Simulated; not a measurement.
# CH6GeOSi: the cost of one run

Computed with an electronic-structure code through its Python package. Level of theory: Hartree-Fock/def2-SVPD.

**1. The structure**

Bond lengths: O1–C2 1.219 Å, C2–Si3 1.842 Å, Si3–Ge4 2.313 Å, C2–H5 1.084 Å, Si3–H6 1.470 Å, Si3–H7 1.471 Å, Ge4–H8 1.550 Å, Ge4–H9 1.550 Å, Ge4–H10 1.550 Å. Angles (14 of 15 angles, heavy atoms first): O1–C2–Si3 120.0°, C2–Si3–Ge4 109.2°, O1–C2–H5 120.0°, Si3–C2–H5 119.9°, C2–Si3–H6 109.4°, C2–Si3–H7 109.7°, Ge4–Si3–H6 109.4°, Ge4–Si3–H7 109.4°, Si3–Ge4–H8 109.4°, Si3–Ge4–H9 109.3°, Si3–Ge4–H10 109.3°, H6–Si3–H7 109.5°, H8–Ge4–H9 109.6°, H8–Ge4–H10 109.6°.

The script holds or builds the structure itself.

**2. The script**

Input file run_spin.py:

```python
import dft as az

config = {
    "basis": "def2-SVPD",
    "xc": "HF",
}


def main() -> None:
    geometry_ang = [
        ("O", (2.7436, 0.2934, -0.4192)),
        ("C", (1.7984, 0.2437, 0.3497)),
        ("Si", (0.3519, -0.8289, -0.0356)),
        ("Ge", (-1.5474, 0.481, -0.1939)),
        ("H", (1.8082, 0.8326, 1.2601)),
        ("H", (0.1763, -1.818, 1.0379)),
        ("H", (0.5755, -1.5231, -1.3126)),
        ("H", (-2.769, -0.4179, -0.5136)),
        ("H", (-1.3588, 1.5238, -1.325)),
        ("H", (-1.7788, 1.2136, 1.1523)),
    ]
    system = az.Crystal.molecule()
    for symbol, xyz in geometry_ang:
        system = system.atom(symbol, xyz)

    setup = system.calculation()
    setup = setup.basis(gaussian=config["basis"])
    setup = setup.functional(config["xc"])
    found = {}
    for unpaired in [0, 2]:
        r = setup.spin("collinear", total=unpaired).run().report
        s = unpaired / 2
        found[unpaired] = r["free_energy_ev"]
        print(f"2S+1 = {unpaired + 1}: E = {found[unpaired]:.5f} eV, <S^2> = {abs(r['mean_field']['state']['spin_squared']):.3f} (pure state {s * (s + 1):.2f})")
    lowest = min(found, key=found.get)
    for unpaired, e in found.items():
        print(f"multiplicity {unpaired + 1}: {96.485332 * (e - found[lowest]):.1f} kJ/mol above the lowest")


if __name__ == "__main__":
    main()
```

**3. What the engine is handed**

The engine receives this input (first run):

```yaml
crystal:
  periodic: [false, false, false]
  atoms:
    - { symbol: O, position_ang: [2.7436, 0.2934, -0.4192] }
    - { symbol: C, position_ang: [1.7984, 0.2437, 0.3497] }
    - { symbol: Si, position_ang: [0.3519, -0.8289, -0.0356] }
    - { symbol: Ge, position_ang: [-1.5474, 0.481, -0.1939] }
    - { symbol: H, position_ang: [1.8082, 0.8326, 1.2601] }
    - { symbol: H, position_ang: [0.1763, -1.818, 1.0379] }
    - { symbol: H, position_ang: [0.5755, -1.5231, -1.3126] }
    - { symbol: H, position_ang: [-2.769, -0.4179, -0.5136] }
    - { symbol: H, position_ang: [-1.3588, 1.5238, -1.325] }
    - { symbol: H, position_ang: [-1.7788, 1.2136, 1.1523] }
basis:
  gaussian:
    orbitals: def2-SVPD
hamiltonian:
  xc: hf
magnetization:
  spin_polarized: true
  initial_magnetization: 0.0
```

**4. Launch**

The run is started by

```bash
> python run_spin.py
```

What time and memory should one allow on 1 thread of Arm Neoverse V1, shared host?

About 29 s, with a peak of 0.8 GiB.
